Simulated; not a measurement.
Turn this script for the program's Python interface into the input file that the command-line program reads.

The script, `opt_c2h3alfn.py`:
```python
'''Geometry optimisation of C2H3AlFN.'''

import itertools

import dft as az
from ase.data import atomic_numbers, covalent_radii
import numpy as np
import pandas as pd


def main() -> None:
    geometry_ang = [
        ('N', [-1.2106, 0.3536, 1.5364]),
        ('C', [-0.4033, 0.1171, 0.6164]),
        ('Al', [1.5089, -0.2335, 0.0134]),
        ('C', [0.0161, -0.1811, -0.8345]),
        ('F', [-0.233, 0.9067, -1.6578]),
        ('H', [-2.2563, 0.4961, 1.2804]),
        ('H', [3.1481, -0.4, 0.1948]),
        ('H', [-0.4778, -1.1159, -1.2048]),
    ]
    geometry = az.Crystal.molecule()
    for symbol, xyz in geometry_ang:
        geometry = geometry.atom(symbol, xyz)

    base = geometry.calculation()
    base = base.basis(gaussian='def2-SVP').functional('HF')
    symbols = [site.symbol for site in geometry.cartesian_sites]
    start = np.array([site.position_ang for site in geometry.cartesian_sites], dtype=float)
    summary = base.relax(force_tolerance=0.02).run(threads=1).report
    end = np.array(summary['positions_ang'])

    print(f'E = {summary["free_energy_ev"]:.6f} eV = {summary["free_energy_ev"] / 27.211386246:.7f} Ha')
    print('converged:', summary['converged'], ' doubts:', summary['published_state_doubts'] or 'none')

    # pairs closer than 1.2 times the sum of covalent radii, before or after
    radius = [covalent_radii[atomic_numbers[s]] for s in symbols]
    span = lambda where, i, j: np.linalg.norm(where[i] - where[j])
    bonded = [(i, j) for i, j in itertools.combinations(range(len(symbols)), 2) if min(span(start, i, j), span(end, i, j)) < 1.2 * (radius[i] + radius[j])]
    print('pair        before    after (A)')
    for i, j in bonded:
        print(f'{symbols[i]}{i}-{symbols[j]}{j}'.ljust(10), f'{span(start, i, j):8.4f} {span(end, i, j):8.4f}')
    for first, second in list(itertools.combinations(bonded, 2)):
        shared = set(first) & set(second)
        if shared and symbols[(j := shared.pop())] != 'H':
            i, k = sorted((set(first) | set(second)) - {j})
            u, v = end[i] - end[j], end[k] - end[j]
            angle = np.degrees(np.arccos(np.clip(u @ v / np.linalg.norm(u) / np.linalg.norm(v), -1, 1)))
            print(f'final angle {symbols[i]}{i}-{symbols[j]}{j}-{symbols[k]}{k}: {angle:.2f} deg')

    charges = summary['charge_distribution']
    table = pd.DataFrame({'atom': symbols, 'mulliken': charges['mulliken_charges_e'], 'lowdin': charges['lowdin_charges_e']})
    print(table.round(3).to_string())
    print('dipole (e A):', np.round(charges['dipole_moment_e_ang'], 4) + 0.0)


if __name__ == '__main__':
    main()
```

```console
$ python opt_c2h3alfn.py
E = -12868.282164 eV = -472.9006471 Ha
converged: True  doubts: none
pair        before    after (A)
N0-C1        1.2466   1.2524
N0-H5        1.0860   1.0157
C1-Al2       2.0354   1.9242
C1-C3        1.5395   1.5173
Al2-C3       1.7176   1.9614
Al2-H6       1.6576   1.5632
C3-F4        1.3868   1.3573
C3-H7        1.1202   1.0984
final angle C1-N0-H5: 110.92 deg
final angle N0-C1-Al2: 147.03 deg
final angle N0-C1-C3: 132.23 deg
final angle Al2-C1-C3: 68.31 deg
final angle C1-Al2-C3: 45.96 deg
final angle C1-Al2-H6: 158.81 deg
final angle C1-C3-Al2: 65.73 deg
final angle C1-C3-F4: 118.54 deg
final angle C1-C3-H7: 108.09 deg
final angle C3-Al2-H6: 154.84 deg
final angle Al2-C3-F4: 137.38 deg
final angle Al2-C3-H7: 108.04 deg
final angle F4-C3-H7: 109.69 deg
  atom  mulliken  lowdin
0    N    -0.234   0.072
1    C    -0.253  -0.273
2   Al     0.803   0.484
3    C     0.047  -0.140
4    F    -0.363  -0.029
5    H     0.120  -0.008
6    H    -0.192  -0.123
7    H     0.072   0.017
dipole (e A): [ 0.6182 -0.2846 -0.235 ]
```

`input.yaml`:
```yaml
crystal:
  periodic: [false, false, false]
  atoms:
    - { symbol: "N", position_ang: [-1.2106, 0.3536, 1.5364] }
    - { symbol: C, position_ang: [-0.4033, 0.1171, 0.6164] }
    - { symbol: Al, position_ang: [1.5089, -0.2335, 0.0134] }
    - { symbol: C, position_ang: [0.0161, -0.1811, -0.8345] }
    - { symbol: F, position_ang: [-0.233, 0.9067, -1.6578] }
    - { symbol: H, position_ang: [-2.2563, 0.4961, 1.2804] }
    - { symbol: H, position_ang: [3.1481, -0.4, 0.1948] }
    - { symbol: H, position_ang: [-0.4778, -1.1159, -1.2048] }
basis:
  gaussian:
    orbitals: def2-SVP
hamiltonian:
  xc: hf
relax:
  f_tol: 0.02
```

Total energies depend on the basis set; only differences at equal settings carry meaning. The end point is the stationary point reached from this start; no frequency run checks that it is a minimum, and the basis set is modest. The Löwdin charges here are taken after orthogonalising the functions within each atom; they differ from plain Löwdin charges, and their signs can be unphysical. Finished in 27 s on 1 thread of Arm Neoverse V1, on a shared host, peak memory 0.27 GiB.

(Lines on the test bed's own set-up are left out of the output.)
